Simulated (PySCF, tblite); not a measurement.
**C5H10AsN: geometry, infrared bands and NMR shifts**

What infrared bands and NMR shifts should C5H10AsN (`C[AsH][C@H](C)CC#N`) show?

Computed with tblite 0.8.0 and PySCF 2.14.0, with density-fitted response routines of our own, on a single molecule in the gas phase. Atoms count from 0, in the outputs and in this text.

## (1) The starting structure

17 atoms, charge 0, multiplicity 1; geometry from: force field or distance geometry start.

Bonds of the start (Å): C0–As1 1.94, As1–C2 1.92, C2–C3 1.51, C2–C4 1.52, C4–C5 1.45, C5–N6 1.14, C0–H7 1.11, C0–H8 1.13, C0–H9 1.12, As1–H10 1.53, C2–H11 1.12, C3–H12 1.13, C3–H13 1.10, C3–H14 1.12, C4–H15 1.10, C4–H16 1.12.

## (2) Geometry optimisation with GFN2-xTB

What the job is given:

```
{"job": {"kind": "relax", "xc": "GFN2-xTB", "basis": "xTB"}, "charge": 0, "multiplicity": 1}
C      1.889600    -0.957500     0.946900
As     1.233600    -0.439600    -0.808300
C     -0.426100     0.517300    -0.853400
C     -0.527200     1.691300     0.093900
C     -1.563700    -0.471400    -0.663300
C     -1.456800    -1.161700     0.606700
N     -1.368600    -1.683200     1.611900
H      1.294200    -0.587200     1.812400
H      1.954200    -2.083900     0.989000
H      2.938500    -0.629900     1.138000
H      2.299500    -0.030200    -1.831700
H     -0.559900     0.946000    -1.884500
H     -1.212900     1.475200     0.966200
H     -0.953800     2.569400    -0.412400
H      0.477600     2.018000     0.478300
H     -2.533500     0.054400    -0.699300
H     -1.491800    -1.215100    -1.500200
```

Command:

```
$ OMP_NUM_THREADS=1 python probes_run.py task.json out
```

One launch serves the whole session: the jobs run in the order shown.

Log:

```text
step      E/eV     max force
  0    -570.62154    5.037
  1    -571.11968    3.835
  2    -571.25067    9.272
  3    -571.71950    1.555
  4    -571.81121    1.006
  5    -571.91804    0.892
  6    -571.96502    0.785
  7    -572.05793    0.710
  8    -572.12696    0.744
  9    -572.18080    0.513
 10    -572.21600    0.568
 11    -572.24516    0.441
 12    -572.26294    0.364
 13    -572.27574    0.304
 14    -572.28729    0.349
 15    -572.30216    0.330
 16    -572.31784    0.340
 17    -572.33059    0.269
 18    -572.33992    0.290
 19    -572.34944    0.279
 20    -572.36263    0.302
 21    -572.37632    0.306
 22    -572.38671    0.261
 23    -572.39450    0.244
 24    -572.40118    0.226
 25    -572.40753    0.219
 26    -572.41226    0.148
 27    -572.41507    0.111
 28    -572.41721    0.107
 29    -572.41984    0.149
 30    -572.42305    0.181
 31    -572.42613    0.140
 32    -572.42892    0.131
 33    -572.43205    0.148
 34    -572.43637    0.174
 35    -572.44214    0.217
 36    -572.44859    0.177
 37    -572.45456    0.156
 38    -572.45960    0.155
 39    -572.46411    0.171
 40    -572.46782    0.162
 41    -572.46888    0.152
 42    -572.47129    0.127
 43    -572.47208    0.071
 44    -572.47347    0.067
 45    -572.47453    0.089
 46    -572.47630    0.127
 47    -572.47804    0.133
 48    -572.48056    0.137
 49    -572.48338    0.145
 50    -572.48675    0.170
 51    -572.49012    0.152
 52    -572.49327    0.136
 53    -572.49567    0.111
 54    -572.49724    0.118
 55    -572.49868    0.141
 56    -572.50019    0.093
 57    -572.50229    0.082
 58    -572.50305    0.078
 59    -572.50417    0.077
 60    -572.50498    0.069
 61    -572.50594    0.085
 62    -572.50666    0.074
 63    -572.50727    0.063
 64    -572.50794    0.070
 65    -572.50883    0.086
 66    -572.51007    0.118
 67    -572.51146    0.109
 68    -572.51290    0.098
 69    -572.51457    0.112
 70    -572.51695    0.159
 71    -572.51904    0.139
 72    -572.52131    0.120
 73    -572.52254    0.112
 74    -572.52446    0.122
 75    -572.52600    0.094
 76    -572.52739    0.080
 77    -572.52806    0.059
 78    -572.52852    0.068
 79    -572.52898    0.055
 80    -572.52962    0.059
 81    -572.53014    0.058
 82    -572.53059    0.064
 83    -572.53112    0.050
 84    -572.53178    0.048
 85    -572.53247    0.065
 86    -572.53306    0.053
 87    -572.53346    0.045
 88    -572.53381    0.045
 89    -572.53422    0.060
 90    -572.53479    0.084
 91    -572.53543    0.066
 92    -572.53591    0.034
 93    -572.53606    0.036
 94    -572.53627    0.037
 95    -572.53656    0.047
 96    -572.53697    0.051
 97    -572.53739    0.044
 98    -572.53776    0.039
 99    -572.53804    0.038
100    -572.53827    0.044
101    -572.53848    0.040
102    -572.53867    0.031
103    -572.53886    0.041
104    -572.53909    0.044
105    -572.53942    0.060
106    -572.53990    0.053
107    -572.54028    0.095
108    -572.54039    0.174
109    -572.54069    0.034
110    -572.54084    0.055
111    -572.54108    0.052
112    -572.54125    0.030
113    -572.54140    0.026
114    -572.54153    0.028
115    -572.54167    0.028
116    -572.54184    0.027
117    -572.54202    0.023
118    -572.54217    0.028
119    -572.54231    0.031
120    -572.54247    0.036
121    -572.54268    0.036
122    -572.54291    0.029
123    -572.54308    0.030
124    -572.54316    0.017
125    -572.54320    0.014
126    -572.54324    0.019
127    -572.54328    0.023
128    -572.54334    0.019
129    -572.54338    0.013
130    -572.54340    0.012
131    -572.54343    0.014
132    -572.54345    0.012
133    -572.54347    0.012
134    -572.54350    0.014
135    -572.54353    0.017
136    -572.54358    0.020
137    -572.54364    0.021
138    -572.54372    0.028
139    -572.54382    0.030
140    -572.54395    0.034
141    -572.54409    0.034
142    -572.54423    0.031
143    -572.54437    0.030
144    -572.54451    0.028
145    -572.54468    0.023
146    -572.54486    0.029
147    -572.54502    0.037
148    -572.54513    0.037
149    -572.54518    0.030
150    -572.54520    0.018
151    -572.54522    0.009
```

Step by step: (not every step is listed)

| step | energy from step 0 (eV) | largest force (eV/Å) |
| --- | --- | --- |
| 0 | 0.0000 | 5.0374 |
| 1 | -0.4981 | 3.8353 |
| 2 | -0.6291 | 9.2721 |
| 3 | -1.0980 | 1.5550 |
| 4 | -1.1897 | 1.0061 |
| 5 | -1.2965 | 0.8919 |
| 6 | -1.3435 | 0.7850 |
| 7 | -1.4364 | 0.7098 |
| 8 | -1.5054 | 0.7444 |
| 21 | -1.7548 | 0.3058 |
| 34 | -1.8148 | 0.1744 |
| 47 | -1.8565 | 0.1334 |
| 60 | -1.8834 | 0.0691 |
| 73 | -1.9010 | 0.1124 |
| 86 | -1.9115 | 0.0530 |
| 99 | -1.9165 | 0.0381 |
| 112 | -1.9197 | 0.0302 |
| 125 | -1.9217 | 0.0144 |
| 138 | -1.9222 | 0.0276 |
| 146 | -1.9233 | 0.0288 |
| 147 | -1.9235 | 0.0371 |
| 148 | -1.9236 | 0.0370 |
| 149 | -1.9236 | 0.0302 |
| 150 | -1.9237 | 0.0181 |
| 151 | -1.9237 | 0.0091 |

Distances of close pairs at the start and the end, largest changes first:

```csv
bond,before (Å),after (Å),change (Å)
As1–C2,1.916,2.019,+0.102
C3–H12,1.130,1.089,-0.041
C0–H8,1.129,1.088,-0.041
C3–H14,1.124,1.091,-0.034
C0–H7,1.114,1.088,-0.026
C2–H11,1.125,1.098,-0.026
C0–As1,1.944,1.970,+0.026
C4–H16,1.122,1.097,-0.025
```

The next job starts from the end point, and lists it.

## (3) Vibrational analysis with GFN2-xTB

What the job is given:

```
{"job": {"kind": "ir", "xc": "GFN2-xTB", "basis": "xTB"}, "charge": 0, "multiplicity": 1}
C      1.843145    -0.745952     0.929703
As     1.284078    -0.740331    -0.959402
C     -0.380906     0.399408    -0.898448
C     -0.366900     1.485063     0.164683
C     -1.623688    -0.494604    -0.755565
C     -1.560242    -1.260204     0.459793
N     -1.479286    -1.855095     1.433669
H      1.877793     0.254392     1.355041
H      1.163514    -1.363165     1.514152
H      2.838215    -1.186699     0.994989
H      2.150247     0.443976    -1.320452
H     -0.441451     0.877166    -1.885650
H     -0.388371     1.048703     1.162677
H     -1.234694     2.138910     0.065027
H      0.530128     2.098094     0.069024
H     -2.539092     0.107950    -0.742023
H     -1.679487    -1.195582    -1.597129
```

Log:

```text
mode    cm-1     km/mol
  1      42.1      5.06
  2      90.1      4.05
  3     125.8      4.57
  4     158.0      0.49
  5     207.4      0.48
  6     232.1      3.25
  7     273.2      1.72
  8     274.8      0.71
  9     376.6      7.12
 10     382.7      2.26
 11     510.1     25.85
 12     573.3     51.68
 13     588.3      2.76
 14     679.9      7.04
 15     746.2     65.97
 16     813.8     39.85
 17     883.7     11.57
 18     901.0     70.88
 19     911.8      4.48
 20     972.3      3.22
 21    1011.2      8.43
 22    1073.0      1.57
 23    1107.8      3.71
 24    1164.9      5.18
 25    1201.2      7.86
 26    1277.3      7.98
 27    1309.7      1.89
 28    1316.5      1.56
 29    1412.8      5.67
 30    1422.4      6.01
 31    1451.1      2.15
 32    1459.7      2.91
 33    1497.5      4.60
 34    1506.2      2.31
 35    1875.8    784.00
 36    2403.4    165.73
 37    2878.2     56.55
 38    2917.9     24.72
 39    2930.8     23.67
 40    2981.7     36.09
 41    2985.5     67.61
 42    2996.6     27.96
 43    3001.0      8.85
 44    3009.9     25.30
 45    3016.2     20.06
```

Which atoms move in the most intense modes:

| cm⁻¹ | km/mol | atoms |
| --- | --- | --- |
| 573 | 51.7 | C0 64 %, As1 18 % |
| 746 | 66.0 | H10 79 % |
| 814 | 39.9 | H9 41 %, H7 34 %, C0 15 % |
| 901 | 70.9 | H10 36 %, H8 24 %, C0 14 %, H7 14 % |
| 1876 | 784.0 | H10 99 % |
| 2403 | 165.7 | C5 60 %, N6 39 % |
| 2878 | 56.5 | H11 92 % |
| 2986 | 67.6 | H13 76 %, H14 13 % |

## (4) Nuclear shieldings: PBE0/pcSseg-1

Settings changed since step 3:

```diff
@@ -1,2 +1,2 @@
-{"job": {"kind": "ir", "xc": "GFN2-xTB", "basis": "xTB"}, "charge": 0, "multiplicity": 1}
+{"job": {"kind": "nmr", "xc": "PBE0", "basis": "pcSseg-1"}, "charge": 0, "multiplicity": 1}
 C      1.843145    -0.745952     0.929703
```

Method: GIAO PBE0/pcSseg-1 NMR shielding, non-relativistic, gas phase.

Log:

```text
coarse grid: 63072 points
cycle   1  E = -2486.2369490831  dE = -2.188e-01  |g| = 8.300e-01  |ddm| = 3.750e+00
cycle   2  E = -2486.1128702704  dE =  1.241e-01  |g| = 1.025e+00  |ddm| = 1.159e+00
cycle   3  E = -2486.2801484903  dE = -1.673e-01  |g| = 3.981e-01  |ddm| = 9.198e-01
cycle   4  E = -2486.3121010217  dE = -3.195e-02  |g| = 8.855e-02  |ddm| = 2.760e-01
cycle   5  E = -2486.3135893902  dE = -1.488e-03  |g| = 1.921e-02  |ddm| = 8.951e-02
cycle   6  E = -2486.3136901720  dE = -1.008e-04  |g| = 3.801e-03  |ddm| = 2.112e-02
cycle   7  E = -2486.3136928045  dE = -2.633e-06  |g| = 1.386e-03  |ddm| = 4.048e-03
final grid: 133832 points
cycle   8  E = -2486.3136666518  dE =  2.668e-07  |g| = 1.900e-03  |ddm| = 4.471e-03
cycle   9  E = -2486.3136656297  dE =  1.022e-06  |g| = 2.795e-03  |ddm| = 4.124e-03
cycle  10  E = -2486.3136675529  dE = -1.923e-06  |g| = 3.044e-04  |ddm| = 2.363e-03
cycle  11  E = -2486.3136675726  dE = -1.969e-08  |g| = 7.442e-05  |ddm| = 2.527e-04
cycle  12  E = -2486.3136675738  dE = -1.233e-09  |g| = 1.624e-05  |ddm| = 7.467e-05
cycle  13  E = -2486.3136675739  dE = -6.230e-11  |g| = 2.540e-06  |ddm| = 1.323e-05
converged SCF energy = -2486.3136675739

GIAO shielding tensors (ppm)
atom      isotropic    diamagn.    paramagn.     s11        s22        s33       span
  0 C      184.874     249.923     -65.050    171.104    190.070    193.447     22.344
  1 As    1473.346    2874.784   -1401.438   1289.588   1457.227   1673.224    383.636
  2 C      156.027     248.157     -92.130    148.934    155.161    163.986     15.052
  3 C      164.124     249.129     -85.005    142.111    166.376    183.884     41.774
  4 C      161.492     250.203     -88.711    151.126    155.218    178.132     27.006
  5 C       61.759     263.105    -201.346    -56.188    -46.795    288.259    344.447
  6 N      -34.690     339.637    -374.326   -207.193   -197.541    300.666    507.859
  7 H       30.085      31.747      -1.662     24.508     28.734     37.014     12.505
  8 H       29.962      31.872      -1.910     23.614     28.963     37.309     13.695
  9 H       30.917      29.040       1.876     25.279     27.270     40.202     14.923
 10 H       27.993      30.930      -2.937     21.868     23.733     38.378     16.510
 11 H       29.751      32.343      -2.592     25.991     26.957     36.304     10.313
 12 H       29.688      32.704      -3.017     26.390     29.296     33.378      6.988
 13 H       30.267      30.470      -0.204     25.530     27.081     38.190     12.661
 14 H       30.185      31.581      -1.397     24.819     28.898     36.837     12.018
 15 H       29.389      28.697       0.692     24.558     27.123     36.486     11.929
 16 H       28.900      28.737       0.163     24.927     26.513     35.261     10.333
```

Wall time 37 s (1 thread of Arm Neoverse V1, shared host); peak memory 1 GiB.

The references, computed at this level on geometries of the same kind, shield at (ppm): 1H TMS 31.72, 13C TMS 186.9, 15N NH3 267.7, 75As AsH3 1989. Their shielding less the atom's gives the shift. The references are single molecules in the gas phase, so shifts against H2O, NH3, PH3, H3PO4 or CFCl3 are not on the usual liquid scales and can be off by tens of ppm. Shifts against hydride references such as AlH4− lie on their own scale. Atoms listed in one row are averaged.

```
        atoms                               environment  σ (ppm)  δ (ppm)
           C5                            nitrile carbon     61.8    125.2
           C2                       sp3 CH bonded to As    156.0     30.9
           C4                    sp3 CH2 α to a nitrile    161.5     25.4
           C3                             methyl carbon    164.1     22.8
           C0                methyl carbon bonded to As    184.9      2.1
          H10      hydrogen on an arsenic bonded to 2 C    27.99     3.72
          H16     hydrogen on an sp3 CH2 α to a nitrile    28.90     2.82
          H15     hydrogen on an sp3 CH2 α to a nitrile    29.39     2.33
          H11        hydrogen on an sp3 CH bonded to As    29.75     1.97
H12, H13, H14               hydrogen on a methyl carbon    30.05     1.67
   H7, H8, H9  hydrogen on a methyl carbon bonded to As    30.32     1.40
          As1                  arsenic bonded to 2 C, H     1473      515
           N6                          nitrile nitrogen    -34.7    302.4
```

Charges from the same density, by scheme (e):

| atoms | Mulliken | IAO | Hirshfeld | ESP fit |
| --- | --- | --- | --- | --- |
| C0 | -0.44 | -0.61 | -0.17 | 0.02 |
| As1 | 0.10 | 0.34 | 0.17 | -0.26 |
| C2 | -0.49 | -0.25 | -0.06 | 0.25 |
| C3 | -0.21 | -0.42 | -0.12 | -0.57 |
| C4 | -0.13 | -0.30 | -0.05 | -0.50 |
| C5 | 0.05 | 0.14 | 0.09 | 0.47 |
| N6 | -0.26 | -0.26 | -0.22 | -0.48 |

Mayer bond orders: C0–As1 1.04, As1–C2 0.95, C2–C3 1.00, C2–C4 1.00, C4–C5 1.00, C5–N6 3.00.

## (5) What came out

| quantity | value |
| --- | --- |
| strongest single infrared mode (GFN2-xTB) | 1876 cm⁻¹, 784 km/mol |
| zero-point energy (GFN2-xTB) | 84.3 kcal/mol |
| 13C shifts against TMS (PBE0/pcSseg-1) | 125.2, 30.9, 25.4, 22.8, 2.1 ppm |
| 1H shifts against TMS (PBE0/pcSseg-1, means over atoms taken as alike) | 3.72, 2.82, 2.33, 1.97, 1.67, 1.40 ppm |
| 75As shifts against AsH3 (PBE0/pcSseg-1) | 515 ppm |
| 15N shifts against NH3 (PBE0/pcSseg-1) | 302.4 ppm |

**Reading.** The optimisation took 151 steps and gained 1.924 eV; among the close pairs (by a distance rule), As1–C2 changed most, from 1.916 to 2.019 Å. No mode is imaginary among the 45: a minimum at this level. The strongest single mode, at 1876 cm⁻¹, moves mainly H10. Unscaled tight-binding wavenumbers are off by several per cent, some by more. Its intensities can rank the bands wrongly. C5 (nitrile carbon) lies farthest downfield among carbon, at 125.2 ppm; this is the usual window of a C≡N carbon, which has no attached hydrogen. At PBE0/pcSseg-1: The widest tensor belongs to N6: span 508 ppm, with a paramagnetic part of -374 ppm. Spin-orbit coupling is left out, which matters for shieldings and couplings at and beside the heavy atoms.
